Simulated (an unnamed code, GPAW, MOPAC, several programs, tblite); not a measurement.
# Many methods on one cell: CrOS (Janus 2H monolayer)

A free-standing Janus 2H monolayer of CrOS, relaxed with r2SCAN in the unnamed code, was computed with several methods. The sheet's in-plane cell has a = 2.819 Å, b = 2.819 Å (γ = 120.0°), and its outermost atoms lie 2.60 Å apart along the normal. Cr has 3 O at 1.94 Å and 3 S at 2.24 Å; O has 3 Cr at 1.94 Å; S has 3 Cr at 2.24 Å. Computed, not measured; no magnetism was allowed, and whether the structure is a known phase isn't checked.

```cif
data_structure
_symmetry_space_group_name_H-M 'P 1'
_symmetry_Int_Tables_number 1
_cell_length_a 2.8191
_cell_length_b 2.8191
_cell_length_c 29.4349
_cell_angle_alpha 90.000
_cell_angle_beta 90.000
_cell_angle_gamma 120.000
_cell_volume 202.58
loop_
_atom_site_label
_atom_site_type_symbol
_atom_site_fract_x
_atom_site_fract_y
_atom_site_fract_z
_atom_site_occupancy
Cr1 Cr 0.33333 0.66667 0.31130 1
O1 O 0.66667 0.33333 0.34712 1
S1 S 0.66667 0.33333 0.25886 1
```
Periodic in the plane only; c spans the vacuum.

Gaps and times are for a single point on this cell. Times are rough, from shared hosts (Arm Neoverse V1), and each method has its own mesh and cell size. PM6 (MOPAC), PM7 (MOPAC), GFN1-xTB (tblite), GFN2-xTB (tblite) treat a cluster of cells at its zone centre, which samples few k points: where these miss a band edge, the gap comes out too large for that reason alone. Gaps from k meshes are read at a limited set of points (mesh, symmetry points, PBE's band edges), so each method's own least gap may be somewhat smaller. xTB and the PM methods were fitted mostly to molecules, and can miss a solid's gap by electronvolts. Minimal bases can be far off for gaps. The open d shell was run without spin, which may not be the ground state of these methods, hybrids least of all. GLLB-SC's gap includes the derivative discontinuity. d marks a direct gap, i an indirect one (no mark: not told apart).

| method | kind | gap (eV) | atoms computed | processor time |
| --- | --- | --- | --- | --- |
| GFN1-xTB (tblite) | tight binding | 0.15 | 48 | – |
| GFN2-xTB (tblite) | tight binding | 0 | 48 | – |
| light PBE (260 eV and a coarse mesh) | light plane-wave | 0.21 i | 3 | 3.8 s |
| PBE/single zeta (GPAW) | small basis | overlap 0.30 | 3 | – |
| PM7 (MOPAC) | semi-empirical | 5.41 | 48 | – |
| PBE | semilocal | 0.18 i | 3 | 11 s |
| PM6 (MOPAC) | semi-empirical | 4.56 | 48 | – |
| GLLB-SC (GPAW) | model potential | 0.26 | 3 | – |
| r2SCAN | semilocal | 0.19 i | 3 | 30 s |
